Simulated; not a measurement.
# ScAl: one candidate of a structure search, part 2 of 3

The task: take a trial cell of ScAl to zero force and stress.

DFT PBE, scalar-relativistic, plane waves, PAW.

## Step 3: Rough relaxation on the coarse mesh

input.yaml

```yaml
crystal:
  lattice:
    - [3.71127934, 0.0, 0.0]
    - [-1.85563967, 3.21406219, 0.0]
    - [0.0, 0.0, 5.09001654]
  atoms:
    - { symbol: Sc, position: [0.0, 0.0, 0.0] }
    - { symbol: Sc, position: [0.0, 0.0, 0.5] }
    - { symbol: Al, position: [0.33333333, 0.66666667, 0.25] }
    - { symbol: Al, position: [0.66666667, 0.33333333, 0.75] }
basis:
  ecutwfc: 420
kpoints:
  mp_grid: { grid: [6, 6, 4] }
hamiltonian:
  xc: pbe
scf:
  occupations: { method: gaussian, width: 0.1 }
  lower_state_search: "off"
output:
  forces: true
  stress: true
  eigenvalues: true
relax:
  adjacent_minimum: "off"
  f_tol: 0.04
  max_steps: 70
  cell: { stress_tol: 0.4 }
```

Launch:

```
dft run input.yaml --threads 1 --pin off --max-ram 2560MiB --backend cpu --events-out ev --progress --plain --runs-dir out
```

Log:

```text
Warning: RAYON_NUM_THREADS=1 ignored (pool sized by the plan → 1); use --threads N
Engine: dft, x86_64-unknown-linux-gnu
Pseudopotentials: kind: paw
Pseudopotential: Sc, paw, valence charge 11, recommended cutoff 420 eV (normal), Sc.paw
Pseudopotential: Al, paw, valence charge 3, recommended cutoff 420 eV (normal), Al.paw
Functional definition: PBE
  parameter kappa = 0.804
  parameter beta = 0.06672455060314922
  exchange = pbe_x(kappa = kappa, mu = beta*pi^2/3)
  correlation = pbe_c(beta = beta)
Crystal: 4 atoms, lattice volume = 60.715 Å³
Basis set: ecut = 420 eV, 1205 PW (Γ), exchange–correlation on 50×50×72 points (8 copies of the dense FFT grid, shifted against one another)
Bands: 18, of which v1, the nominal top of the filled ones, is band 14 counted from 1 (13 counted from 0)
Symmetry: 24 space group operations
Space group: P63/mmc (ITA 194), of the structure as read, at distance tolerance 3.9e-5 Å
k-points: 21 of 144
Non-local potential: Sc, projectors of the file, l = 0: 3, l = 1: 2, l = 2: 3, l = 3: 1
Non-local potential: Al, projectors of the file, l = 0: 2, l = 1: 2, l = 2: 1
PAW form: soft (Blöchl's): semilocal exchange-correlation on the pseudo side does not see the compensation charge
PAW one-centre angular grid: Sc, 590 points (default); XC on 64 Gauss nodes
PAW one-centre angular grid: Al, 110 points (default); XC on 64 Gauss nodes
Initial density: superposition of atomic densities (neutral atoms: chi_scale 0, normalization atom), corrected by the library's trained network
Initial wavefunctions: pseudopotential atomic-orbital guess
Functional: x = pbe(κ = 0.804, μ = 0.2195149727645171), c = pbe(β = 0.06672455060314922)
SCF iter   1: F=—  HF=-5340.844615 eV  |F-HF|=—  |Δ(HF+E_count)|=         —  Δρ=7.65e-3  dr2=7.14e-2  ethr=1.77e-3  ⟨swp⟩=5.5  Hψ=1893  notcnv=0
preconditioner: auto → Kerker (q_TF=auto, 2.398 Å⁻¹)  [metal: Δε(μ)=0.009 eV  Ē_g=4.047 eV  σ=0.100 eV  W_gap=0.05  n_scr=20 (ndim 8)  ℏωp=16.5 eV  f_vac=0.000  D(μ)=4.72/eV (n_scr^D=54)]
SCF iter   2: F=—  HF=-5340.833202 eV  |F-HF|=—  |Δ(HF+E_count)|=   1.14e-2  Δρ=4.30e-3  dr2=2.16e-2  ethr=2.55e-4  ⟨swp⟩=1.0  Hψ=546  notcnv=0
SCF iter   3: F=—  HF=-5340.827957 eV  |F-HF|=—  |Δ(HF+E_count)|=   5.24e-3  Δρ=9.48e-4  dr2=5.66e-4  ethr=7.72e-5  ⟨swp⟩=2.0  Hψ=474  notcnv=0
SCF iter   4: F=—  HF=-5340.827854 eV  |F-HF|=—  |Δ(HF+E_count)|=   1.03e-4  Δρ=1.97e-4  dr2=3.23e-5  ethr=2.02e-6  ⟨swp⟩=2.1  Hψ=558  notcnv=0
SCF iter   5: F=—  HF=-5340.827835 eV  |F-HF|=—  |Δ(HF+E_count)|=   1.94e-5  Δρ=5.46e-5  dr2=2.31e-6  ethr=1.16e-7  ⟨swp⟩=2.0  Hψ=483  notcnv=0
SCF iter   6: F=—  HF=-5340.827835 eV  |F-HF|=—  |Δ(HF+E_count)|=   3.74e-8  Δρ=1.17e-5  dr2=1.02e-7  ethr=8.27e-9  ⟨swp⟩=2.0  Hψ=453  notcnv=0
SCF iter   7: F=-5340.827835 eV  HF=-5340.827835 eV  |F-HF|=1.88e-9  |Δ(HF+E_count)|=   8.54e-9  Δρ=2.15e-6  dr2=3.49e-9  ethr=3.57e-10  ⟨swp⟩=4.1  Hψ=1152  notcnv=0
SCF 1 converged in 7 iterations: F = -5340.827835 eV  dr2 = 3.49e-9
relax step   1: F+E_penalty+E_count = -5340.82783460 eV  Δ(F+E_penalty+E_count) = +0.000e0 eV  max|allowed force component| = 4.626e-17 eV/Å  Δτ_max = 0.0000 Å  P = +52.509 GPa  Ω = 60.715 Å³  (7 SCF iters, dr2 threshold 1.00e-7 eV, accepted)
Crystal: 4 atoms, lattice volume = 70.147 Å³
Basis set: ecut = 420 eV, 1397 PW (Γ), exchange–correlation on 50×50×72 points (8 copies of the dense FFT grid, shifted against one another)
Initial density: handed on by an earlier stage of this run
Initial wavefunctions: those handed on with the density
iter 1 solved again at ethr=1.13e-3 eV; its pass at ethr=3.10e-3 eV (dr2=3.17e-1 eV) is discarded
SCF iter   1: F=—  HF=-5343.246160 eV  |F-HF|=—  |Δ(HF+E_count)|=         —  Δρ=1.46e-2  dr2=3.17e-1  ethr=1.13e-3  ⟨swp⟩=1.0  Hψ=2360  notcnv=0
preconditioner: auto → Kerker (q_TF=auto, 2.341 Å⁻¹)  [metal: Δε(μ)=0.058 eV  Ē_g=3.856 eV  σ=0.100 eV  W_gap=0.29  n_scr=20 (ndim 8)  ℏωp=15.4 eV  f_vac=0.000  D(μ)=4.93/eV (n_scr^D=54)]
SCF iter   2: F=—  HF=-5343.194640 eV  |F-HF|=—  |Δ(HF+E_count)|=   5.15e-2  Δρ=6.34e-3  dr2=6.49e-2  ethr=1.13e-3  ⟨swp⟩=2.0  Hψ=451  notcnv=0
SCF iter   3: F=—  HF=-5343.179160 eV  |F-HF|=—  |Δ(HF+E_count)|=   1.55e-2  Δρ=1.62e-3  dr2=2.10e-3  ethr=2.32e-4  ⟨swp⟩=2.0  Hψ=537  notcnv=0
SCF iter   4: F=—  HF=-5343.178555 eV  |F-HF|=—  |Δ(HF+E_count)|=   6.05e-4  Δρ=3.05e-4  dr2=7.19e-5  ethr=7.52e-6  ⟨swp⟩=2.1  Hψ=567  notcnv=0
SCF iter   5: F=—  HF=-5343.178518 eV  |F-HF|=—  |Δ(HF+E_count)|=   3.68e-5  Δρ=8.12e-5  dr2=6.09e-6  ethr=2.57e-7  ⟨swp⟩=2.1  Hψ=474  notcnv=0
SCF iter   6: F=-5343.178518 eV  HF=-5343.178518 eV  |F-HF|=5.25e-8  |Δ(HF+E_count)|=   3.69e-8  Δρ=1.98e-5  dr2=3.90e-7  ethr=1.43e-9  ⟨swp⟩=2.9  Hψ=1362  notcnv=0
SCF 2 converged in 6 iterations: F = -5343.178518 eV  dr2 = 3.90e-7
relax step   2: F+E_penalty+E_count = -5343.17851802 eV  Δ(F+E_penalty+E_count) = -2.351e0 eV  max|allowed force component| = 1.793e-17 eV/Å  Δτ_max = 0.0000 Å  P = +29.380 GPa  Ω = 70.147 Å³  energy of the carried Pulay correction = -3.418e-3 eV  (6 SCF iters, dr2 threshold 4.00e-7 eV, accepted)
Crystal: 4 atoms, lattice volume = 79.588 Å³
Basis set: ecut = 420 eV, 1555 PW (Γ), exchange–correlation on 50×50×72 points (8 copies of the dense FFT grid, shifted against one another)
iter 1 solved again at ethr=6.26e-4 eV; its pass at ethr=3.10e-3 eV (dr2=1.75e-1 eV) is discarded
SCF iter   1: F=—  HF=-5344.492764 eV  |F-HF|=—  |Δ(HF+E_count)|=         —  Δρ=9.89e-3  dr2=1.77e-1  ethr=6.26e-4  ⟨swp⟩=1.0  Hψ=2397  notcnv=0
preconditioner: auto → Kerker (q_TF=auto, 2.292 Å⁻¹)  [metal: Δε(μ)=0.051 eV  Ē_g=3.593 eV  σ=0.100 eV  W_gap=0.28  n_scr=22 (ndim 8)  ℏωp=14.4 eV  f_vac=0.000  D(μ)=5.35/eV (n_scr^D=54)]
SCF iter   2: F=—  HF=-5344.464008 eV  |F-HF|=—  |Δ(HF+E_count)|=   2.88e-2  Δρ=4.50e-3  dr2=4.02e-2  ethr=6.26e-4  ⟨swp⟩=2.0  Hψ=449  notcnv=0
SCF iter   3: F=—  HF=-5344.454930 eV  |F-HF|=—  |Δ(HF+E_count)|=   9.08e-3  Δρ=1.01e-3  dr2=9.03e-4  ethr=1.44e-4  ⟨swp⟩=2.0  Hψ=484  notcnv=0
SCF iter   4: F=—  HF=-5344.454771 eV  |F-HF|=—  |Δ(HF+E_count)|=   1.59e-4  Δρ=2.14e-4  dr2=5.54e-5  ethr=3.22e-6  ⟨swp⟩=2.5  Hψ=623  notcnv=0
SCF iter   5: F=—  HF=-5344.454779 eV  |F-HF|=—  |Δ(HF+E_count)|=   7.67e-6  Δρ=5.91e-5  dr2=4.92e-6  ethr=1.98e-7  ⟨swp⟩=2.0  Hψ=471  notcnv=0
SCF iter   6: F=-5344.454778 eV  HF=-5344.454779 eV  |F-HF|=8.77e-8  |Δ(HF+E_count)|=   2.88e-7  Δρ=1.40e-5  dr2=2.26e-7  ethr=1.43e-9  ⟨swp⟩=2.7  Hψ=1392  notcnv=0
SCF 3 converged in 6 iterations: F = -5344.454778 eV  dr2 = 2.26e-7
relax step   3: F+E_penalty+E_count = -5344.45477843 eV  Δ(F+E_penalty+E_count) = -1.276e0 eV  max|allowed force component| = 8.095e-18 eV/Å  Δτ_max = 0.0000 Å  P = +15.004 GPa  Ω = 79.588 Å³  energy of the carried Pulay correction = -6.386e-3 eV  (6 SCF iters, dr2 threshold 4.00e-7 eV, accepted)
[... from here on, the SCF cycles and remarks between the steps are left out ...]
relax step   4: F+E_penalty+E_count = -5345.04408702 eV  Δ(F+E_penalty+E_count) = -5.893e-1 eV  max|allowed force component| = 3.816e-17 eV/Å  Δτ_max = 0.0000 Å  P = +6.232 GPa  Ω = 88.608 Å³  energy of the carried Pulay correction = -8.880e-3 eV  (6 SCF iters, dr2 threshold 4.00e-7 eV, accepted)
relax step   5: F+E_penalty+E_count = -5345.22134493 eV  Δ(F+E_penalty+E_count) = -1.773e-1 eV  max|allowed force component| = 2.313e-17 eV/Å  Δτ_max = 0.0000 Å  P = +1.403 GPa  Ω = 94.992 Å³  energy of the carried Pulay correction = -1.048e-2 eV  (6 SCF iters, dr2 threshold 4.00e-7 eV, accepted)
relax step   6: F+E_penalty+E_count = -5345.25324016 eV  Δ(F+E_penalty+E_count) = -3.190e-2 eV  max|allowed force component| = 1.431e-17 eV/Å  Δτ_max = 0.0000 Å  P = -0.610 GPa  Ω = 97.468 Å³  energy of the carried Pulay correction = -1.109e-2 eV  (6 SCF iters, dr2 threshold 4.00e-7 eV, accepted)
relax step   7: F+E_penalty+E_count = -5345.25659737 eV  Δ(F+E_penalty+E_count) = -3.357e-3 eV  max|allowed force component| = 2.833e-17 eV/Å  Δτ_max = 0.0000 Å  P = -0.293 GPa  Ω = 96.789 Å³  energy of the carried Pulay correction = -1.093e-2 eV  (6 SCF iters, dr2 threshold 4.00e-7 eV, accepted)
relax step   8: F+E_penalty+E_count = -5345.36385999 eV  Δ(F+E_penalty+E_count) = -1.073e-1 eV  max|allowed force component| = 2.689e-17 eV/Å  Δτ_max = 0.0000 Å  P = +1.040 GPa  Ω = 96.789 Å³  stress off target by 2.33e0 GPa  SCF on the basis re-selected at this cell (its energy is not comparable with the rows above)  (6 SCF iters)
relax step   9: F+E_penalty+E_count = -5345.42402055 eV  Δ(F+E_penalty+E_count) = -6.016e-2 eV  max|allowed force component| = 8.963e-18 eV/Å  Δτ_max = 0.0000 Å  P = +0.425 GPa  Ω = 97.572 Å³  energy of the carried Pulay correction = -1.742e-4 eV  (6 SCF iters, dr2 threshold 4.00e-7 eV, accepted)
relax step  10: F+E_penalty+E_count = -5345.58166820 eV  Δ(F+E_penalty+E_count) = -1.576e-1 eV  max|allowed force component| = 2.313e-18 eV/Å  Δτ_max = 0.0000 Å  P = +0.403 GPa  Ω = 96.574 Å³  energy of the carried Pulay correction = +2.787e-5 eV  (6 SCF iters, dr2 threshold 4.00e-7 eV, accepted)
relax step  11: F+E_penalty+E_count = -5345.80855208 eV  Δ(F+E_penalty+E_count) = -2.269e-1 eV  max|allowed force component| = 1.091e-17 eV/Å  Δτ_max = 0.0000 Å  P = +0.400 GPa  Ω = 95.063 Å³  energy of the carried Pulay correction = +3.161e-4 eV  (6 SCF iters, dr2 threshold 4.00e-7 eV, accepted)
relax step  12: F+E_penalty+E_count = -5346.07900689 eV  Δ(F+E_penalty+E_count) = -2.705e-1 eV  max|allowed force component| = 9.107e-18 eV/Å  Δτ_max = 0.0000 Å  P = +0.438 GPa  Ω = 93.373 Å³  energy of the carried Pulay correction = +6.090e-4 eV  (6 SCF iters, dr2 threshold 4.00e-7 eV, accepted)
relax step  13: F+E_penalty+E_count = -5346.37326884 eV  Δ(F+E_penalty+E_count) = -2.943e-1 eV  max|allowed force component| = 5.782e-18 eV/Å  Δτ_max = 0.0000 Å  P = +0.674 GPa  Ω = 91.290 Å³  energy of the carried Pulay correction = +9.311e-4 eV  (6 SCF iters, dr2 threshold 4.00e-7 eV, accepted)
relax step  14: F+E_penalty+E_count = -5346.62988400 eV  Δ(F+E_penalty+E_count) = -2.566e-1 eV  max|allowed force component| = 8.095e-18 eV/Å  Δτ_max = 0.0000 Å  P = +1.044 GPa  Ω = 89.131 Å³  energy of the carried Pulay correction = +1.222e-3 eV  (5 SCF iters, dr2 threshold 4.00e-7 eV, accepted)
relax step  15: F+E_penalty+E_count = -5346.83451196 eV  Δ(F+E_penalty+E_count) = -2.046e-1 eV  max|allowed force component| = 3.469e-18 eV/Å  Δτ_max = 0.0000 Å  P = +1.180 GPa  Ω = 87.377 Å³  energy of the carried Pulay correction = +1.426e-3 eV  (5 SCF iters, dr2 threshold 4.00e-7 eV, accepted)
relax step  16: F+E_penalty+E_count = -5346.97840727 eV  Δ(F+E_penalty+E_count) = -1.439e-1 eV  max|allowed force component| = 2.313e-18 eV/Å  Δτ_max = 0.0000 Å  P = +0.986 GPa  Ω = 85.928 Å³  energy of the carried Pulay correction = +1.575e-3 eV  (6 SCF iters, dr2 threshold 4.00e-7 eV, accepted)
relax step  17: F+E_penalty+E_count = -5347.05820483 eV  Δ(F+E_penalty+E_count) = -7.980e-2 eV  max|allowed force component| = 5.782e-18 eV/Å  Δτ_max = 0.0000 Å  P = +0.063 GPa  Ω = 85.348 Å³  energy of the carried Pulay correction = +1.625e-3 eV  (6 SCF iters, dr2 threshold 4.00e-7 eV, accepted)
relax step  18: F+E_penalty+E_count = -5347.08043940 eV  Δ(F+E_penalty+E_count) = -2.223e-2 eV  max|allowed force component| = 6.939e-18 eV/Å  Δτ_max = 0.0000 Å  P = +1.943 GPa  Ω = 80.835 Å³  energy of the carried Pulay correction = +1.995e-3 eV  (6 SCF iters, dr2 threshold 4.00e-7 eV, accepted)
relax step  19: F+E_penalty+E_count = -5347.09351945 eV  Δ(F+E_penalty+E_count) = -1.308e-2 eV  max|allowed force component| = 1.156e-18 eV/Å  Δτ_max = 0.0000 Å  P = -0.833 GPa  Ω = 84.172 Å³  energy of the carried Pulay correction = +1.727e-3 eV  (6 SCF iters, dr2 threshold 4.00e-7 eV, accepted)
relax step  20: F+E_penalty+E_count = -5347.09564911 eV  Δ(F+E_penalty+E_count) = -2.130e-3 eV  max|allowed force component| = 1.005e-17 eV/Å  Δτ_max = 0.0000 Å  P = +0.148 GPa  Ω = 83.243 Å³  energy of the carried Pulay correction = +1.810e-3 eV  (6 SCF iters, dr2 threshold 4.00e-7 eV, accepted)
relax step  21: F+E_penalty+E_count = -5347.30864086 eV  Δ(F+E_penalty+E_count) = -2.130e-1 eV  max|allowed force component| = 9.252e-18 eV/Å  Δτ_max = 0.0000 Å  P = +2.472 GPa  Ω = 83.243 Å³  stress off target by 6.99e0 GPa  SCF on the basis re-selected at this cell (its energy is not comparable with the rows above)  (6 SCF iters)
relax step  22: F+E_penalty+E_count = -5347.38754951 eV  Δ(F+E_penalty+E_count) = -7.891e-2 eV  max|allowed force component| = 1.366e-17 eV/Å  Δτ_max = 0.0000 Å  P = +1.162 GPa  Ω = 83.850 Å³  energy of the carried Pulay correction = -1.909e-4 eV  (6 SCF iters, dr2 threshold 4.00e-7 eV, accepted)
relax step  23: F+E_penalty+E_count = -5347.42939486 eV  Δ(F+E_penalty+E_count) = -4.185e-2 eV  max|allowed force component| = 6.216e-18 eV/Å  Δτ_max = 0.0000 Å  P = +0.538 GPa  Ω = 83.710 Å³  energy of the carried Pulay correction = -2.072e-4 eV  (6 SCF iters, dr2 threshold 4.00e-7 eV, accepted)
relax step  24: F+E_penalty+E_count = -5347.43267897 eV  Δ(F+E_penalty+E_count) = -3.284e-3 eV  max|allowed force component| = 1.012e-17 eV/Å  Δτ_max = 0.0000 Å  P = +0.050 GPa  Ω = 83.852 Å³  energy of the carried Pulay correction = -2.671e-4 eV  (6 SCF iters, dr2 threshold 4.00e-7 eV, accepted)
relax step  25: F+E_penalty+E_count = -5347.43342833 eV  Δ(F+E_penalty+E_count) = -7.494e-4 eV  max|allowed force component| = 1.417e-17 eV/Å  Δτ_max = 0.0000 Å  P = -0.121 GPa  Ω = 84.221 Å³  energy of the carried Pulay correction = -3.462e-4 eV  (6 SCF iters, dr2 threshold 4.00e-7 eV, accepted)
Basis set: ecut = 420 eV, 1663 PW (Γ), exchange–correlation on 48×48×128 points (8 copies of the dense FFT grid, shifted against one another)
iter 1 solved again at ethr=1.15e-8 eV; its pass at ethr=3.10e-3 eV (dr2=3.22e-6 eV) is discarded
SCF iter   1: F=—  HF=-5347.434649 eV  |F-HF|=—  |Δ(HF+E_count)|=         —  Δρ=8.19e-5  dr2=7.23e-7  ethr=1.15e-8  ⟨swp⟩=3.5  Hψ=2810  notcnv=0
preconditioner: auto → Kerker (q_TF=auto, 2.271 Å⁻¹)  [metal: Δε(μ)=0.091 eV  Ē_g=3.593 eV  σ=0.100 eV  W_gap=0.43  n_scr=12 (ndim 8)  ℏωp=14.0 eV  f_vac=0.000  D(μ)=5.23/eV (n_scr^D=52)]
SCF iter   2: F=—  HF=-5347.434578 eV  |F-HF|=—  |Δ(HF+E_count)|=   7.06e-5  Δρ=4.31e-5  dr2=1.67e-7  ethr=2.58e-9  ⟨swp⟩=2.0  Hψ=504  notcnv=0
SCF iter   3: F=—  HF=-5347.434579 eV  |F-HF|=—  |Δ(HF+E_count)|=   1.38e-6  Δρ=4.73e-6  dr2=2.57e-9  ethr=5.97e-10  ⟨swp⟩=2.5  Hψ=594  notcnv=0
iter 4 did not close the SCF: its close was put off for the readings that it lacked (scf_convergence_deferred on its scf_iter line)
SCF iter   4: F=-5347.434579 eV  HF=-5347.434579 eV  |F-HF|=8.82e-11  |Δ(HF+E_count)|=   1.62e-8  Δρ=4.85e-7  dr2=7.65e-11  ethr=9.18e-12  ⟨swp⟩=2.2  Hψ=580  notcnv=0
iter 5 did not close the SCF: its close was put off for the readings that it lacked (scf_convergence_deferred on its scf_iter line)
SCF iter   5: F=-5347.434579 eV  HF=-5347.434579 eV  |F-HF|=0.00e0  |Δ(HF+E_count)|=  1.01e-10  Δρ=8.14e-8  dr2=5.36e-12  ethr=1.00e-12  ⟨swp⟩=1.0  Hψ=378  notcnv=0
SCF iter   6: F=-5347.434579 eV  HF=-5347.434579 eV  |F-HF|=1.82e-12  |Δ(HF+E_count)|=  1.82e-12  Δρ=1.17e-8  dr2=1.01e-13  ethr=1.00e-12  ⟨swp⟩=1.0  Hψ=840  notcnv=0
SCF 26 converged in 6 iterations: F = -5347.434579 eV  dr2 = 1.01e-13
relax step  26: F+E_penalty+E_count = -5347.43457942 eV  Δ(F+E_penalty+E_count) = -1.151e-3 eV  max|allowed force component| = 1.417e-17 eV/Å  Δτ_max = 0.0000 Å  P = -0.108 GPa  Ω = 84.221 Å³  stress off target by 1.14e-1 GPa  SCF on the basis re-selected at this cell (its energy is not comparable with the rows above)  (6 SCF iters)
basis re-selected at this cell: Δ(F+E_penalty+E_count) = -1.151e-3 eV, ΔP = +0.013 GPa vs the last step (what re-selecting the basis moved, of the pressure what is left beyond the Pulay correction that the steps carried, after the strain that the cell walked since its last selection, with what the two solves' SCF thresholds leave and, on support functions, any second-order correction that the steps lacked; it is no measure of the basis error at this ecutwfc). The dense FFT grid was sized anew with the basis: this SCF ran on 24×24×64 points, the steps before it on 24×24×60, so part of this shift can come from that change (see relax.cell in the input reference). This SCF's stress stands 1.14e-1 GPa from its target on what of the cell is left free (relax.cell.stress_tol is 4.00e-1 GPa) and its largest allowed force component is 1.42e-17 eV/Å (relax.f_tol is 4.00e-2 eV/Å): within both
SCF converged after 6 iterations
Free energy (F): -5347.434579 eV
Harris-Foulkes:  -5347.434579 eV  (|F-HF|=1.82e-12)
Internal energy: -5347.408442 eV  (E = F + TS)
E sigma→0 (E₀):  -5347.421510 eV
Entropy (-TS):   -0.026138 eV (-6.534 meV/atom)
Fermi energy:    8.142241 eV
--- Per-component energies (eV) ---
  E_band       = -333.853576
  E_kinetic    = 564.569968
  E_local      = -2017.179446  (includes V_loc(G=0)·N_el)
  E_nonlocal   = 186.429842
  E_hartree    = 743.013688
  E_xc         = -286.964783
  E_vxc        = -314.662487  (∫ρ·V_xc dr)
  E_paw        = -2845.441058  (= ΣΔE_a)
  E_vpaw       = -239.038832  (= ΣTr[D̂ρ^β])
  E_aug_tail   = 0.000015  (compensation charges beyond the density's cutoff)
  E_ewald      = -1691.836668
  E_smearing   = -0.026138  (= −TS)
  E_closure    = -0.000000  (closes the sum)
  Σ components = -5347.434579   (vs F -5347.434579, Δ=0.00e0)
--- Forces (eV/Å), atoms counted from 1 ---
  atom   1  Sc    -0.00000000     0.00000000     0.00000000
  atom   2  Sc     0.00000000    -0.00000000     0.00000000
  atom   3  Al    -0.00000000    -0.00000000     0.00000000
  atom   4  Al     0.00000000     0.00000000    -0.00000000
  max |Σ_I F_I| component: 2.89e-18 eV/Å
--- Stress (GPa, compression-positive) ---
       -0.114498       0.000000       0.000000
        0.000000      -0.114498       0.000000
        0.000000       0.000000      -0.093891
  P = ⅓ Tr σ = -0.1076 GPa (-1.076 kbar)
--- Band table (eV; the first three rows and the last of 21) ---
  k-point 0: bands = ["-41.1825", "-41.1823", "-19.8275", "-19.8200", "-19.6284", "-19.6284", "-19.6283", "-19.6283", "0.3509", "1.3074", "3.6625", "6.6968", "7.2108", "8.9295", "9.8886", "9.8886", "9.9414", "9.9414"]
  k-point 1: bands = ["-41.1824", "-41.1823", "-19.8264", "-19.8211", "-19.6284", "-19.6284", "-19.6283", "-19.6283", "0.4507", "1.1000", "4.0334", "5.8921", "7.8631", "8.8168", "9.8962", "9.8962", "9.9335", "9.9335"]
  k-point 2: bands = ["-41.1824", "-41.1824", "-19.8238", "-19.8238", "-19.6284", "-19.6284", "-19.6284", "-19.6284", "0.7297", "0.7297", "4.8795", "4.8795", "8.4679", "8.4679", "9.9147", "9.9147", "9.9147", "9.9147"]
  k-point 20: bands = ["-41.1273", "-41.1273", "-19.8771", "-19.8771", "-19.8769", "-19.8769", "-19.7574", "-19.7574", "5.7262", "5.7262", "6.6189", "6.6189", "6.8851", "6.8851", "7.7227", "7.7227", "8.6678", "8.6678"]
--- Relaxed structure (23 steps of the walk, 23 accepted, 3 SCFs on fresh bases) ---
  F+E_penalty+E_count = -5347.43457942 eV   max|allowed force component| = 1.417e-17 eV/Å   (the final SCF, on the basis selected at the relaxed cell)
  cell:  # Å, volume = 84.2214 Å³
    - [3.2098876612690956, 1.4707743668710677e-32, -8.486693925273548e-34]
    - [-1.6049438306345478, 2.779844257953256, 8.036516248744713e-33]
    - [-6.318582286363255e-33, 1.2720303813336553e-32, 9.438703054135665]
  atoms:
    - { symbol: Sc, position: [4.477357173062118e-34, 2.8251305546493205e-34, 3.2679714488778293e-35] }
    - { symbol: Sc, position: [5.335795863737425e-34, 5.659623919850125e-35, 0.5] }
    - { symbol: Al, position: [0.33333333333333326, 0.6666666666666665, 0.25] }
    - { symbol: Al, position: [0.6666666666666665, 0.33333333333333326, 0.75] }
```

Wall time 82 s (1 thread of Intel Xeon Platinum 8259CL at 2.50GHz (Skylake/Cascade Lake), shared host); peak memory 0.42 GiB.

Step by step:

| step | E - E(step 1) (eV/cell) | largest force component (eV/Å) | pressure (GPa) | volume (Å³) |
| --- | --- | --- | --- | --- |
| 1 | 0.0000 | 0.0000 | 52.51 | 60.72 |
| 2 | -2.3507 | 0.0000 | 29.38 | 70.15 |
| 3 | -3.6269 | 0.0000 | 15.00 | 79.59 |
| 4 | -4.2163 | 0.0000 | 6.23 | 88.61 |
| 5 | -4.3935 | 0.0000 | 1.40 | 94.99 |
| 6 | -4.4254 | 0.0000 | -0.61 | 97.47 |
| 7 | -4.4288 | 0.0000 | -0.29 | 96.79 |
| 8 | -4.5360 | 0.0000 | 1.04 | 96.79 |
| 9 | -4.5962 | 0.0000 | 0.42 | 97.57 |
| 10 | -4.7538 | 0.0000 | 0.40 | 96.57 |
| 11 | -4.9807 | 0.0000 | 0.40 | 95.06 |
| 12 | -5.2512 | 0.0000 | 0.44 | 93.37 |
| 13 | -5.5454 | 0.0000 | 0.67 | 91.29 |
| 14 | -5.8020 | 0.0000 | 1.04 | 89.13 |
| 15 | -6.0067 | 0.0000 | 1.18 | 87.38 |
| 16 | -6.1506 | 0.0000 | 0.99 | 85.93 |
| 17 | -6.2304 | 0.0000 | 0.06 | 85.35 |
| 18 | -6.2526 | 0.0000 | 1.94 | 80.83 |
| 19 | -6.2657 | 0.0000 | -0.83 | 84.17 |
| 20 | -6.2678 | 0.0000 | 0.15 | 83.24 |
| 21 | -6.4808 | 0.0000 | 2.47 | 83.24 |
| 22 | -6.5597 | 0.0000 | 1.16 | 83.85 |
| 23 | -6.6016 | 0.0000 | 0.54 | 83.71 |
| 24 | -6.6048 | 0.0000 | 0.05 | 83.85 |
| 25 | -6.6056 | 0.0000 | -0.12 | 84.22 |
| 26 | -6.6067 | 0.0000 | -0.11 | 84.22 |

Step 1 is the start. Steps 8, 21, 26 each repeat the geometry before them on a plane-wave basis chosen anew, so the energy can jump there without any move.

|  | before | after | change |
| --- | --- | --- | --- |
| a (Å) | 3.711 | 3.210 | -13.5 % |
| b (Å) | 3.711 | 3.210 | -13.5 % |
| c (Å) | 5.090 | 9.439 | +85.4 % |
| volume (Å³/atom) | 15.18 | 21.06 | +38.7 % |
| shortest distance (Å) | 2.492 | 3.000 | +20.4 % |
| space group (0.01 Å) | P6_3/mmc | P6_3/mmc | same |

Forces and stress were held to the start's 24 operations: a distortion of lower symmetry was not tested.

(Continued in part 3 of 3.)
